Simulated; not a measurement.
# ClH3OSSi2, SMILES S[Si]1(Cl)O[SiH2]1: energies of removing a hydrogen

Program: the DFT code, driven from Python.

Typed at the interpreter:
```pycon
>>> import dft as az
>>> from ase import Atoms
>>> config = {
...     "basis_set": "def2-SVP",
...     "xc": "pbe0",
... }
>>> def single_point(molecule, charge=0, unpaired=0):
...     calc = (
...         molecule.calculation()
...         .basis(gaussian=config["basis_set"])
...         .functional(config["xc"])
...     )
...     if charge:
...         calc = calc.charge(charge)
...     if unpaired:
...         calc = calc.spin("collinear", total=unpaired)
...     return calc.run(threads=1).report["free_energy_ev"]
...
>>> def without(molecule, index):
...     rest = az.Crystal.molecule()
...     for i, site in enumerate(molecule.cartesian_sites):
...         if i != index:
...             rest = rest.atom(site.symbol, site.position_ang)
...     return rest
...
>>> atoms = Atoms(["S", "Si", "Cl", "O", "Si", "H", "H", "H"], positions=[
...     [-0.6172, 2.2072, 0.6804],
...     [0.4776, 0.4769, 0.5772],
...     [2.443, 0.8146, 0.4086],
...     [0.1493, -0.2268, -0.8365],
...     [-0.4071, -1.5176, 0.042],
...     [-0.5912, 2.5405, -0.6429],
...     [0.4815, -2.6866, -0.218],
...     [-1.8438, -1.6653, -0.0666],
... ])
>>> mol = az.Crystal.molecule_from_ase(atoms)
>>> whole = single_point(mol, 0)

>>> hydrogen = single_point(az.Crystal.molecule().atom("H", (0, 0, 0)), 0, 1)
>>> print(f"E(molecule) = {whole:.5f} eV, E(H) = {hydrogen:.5f} eV")
E(molecule) = -41180.53688 eV, E(H) = -13.61361 eV
>>> for index in [5, 7]:
...     radical = single_point(without(mol, index), 0, 1)
...     print(f"H{index}: homolysis {23.060548 * (radical + hydrogen - whole):.1f} kcal/mol")
...     anion = single_point(without(mol, index), -1)
...     print(f"H{index}: loss of a proton {23.060548 * (anion - whole):.1f} kcal/mol")
...
H5: homolysis 84.4 kcal/mol
H5: loss of a proton 332.1 kcal/mol
H7: homolysis 84.6 kcal/mol
H7: loss of a proton 359.9 kcal/mol
```

Reading the output:
- Total energies depend on the basis set; only differences at equal settings carry meaning.
- The geometry is a force-field or estimated start, not a minimum of this method, and the basis set is short of its limit. All parts are taken at fixed geometry, without zero-point energy.
- Anions want diffuse functions, which this basis lacks.
- Timing: 31 s on 1 thread of Arm Neoverse V2, with other jobs on the host, peak memory 0.39 GiB.

(Lines on the test bed's own set-up are left out of the output.)
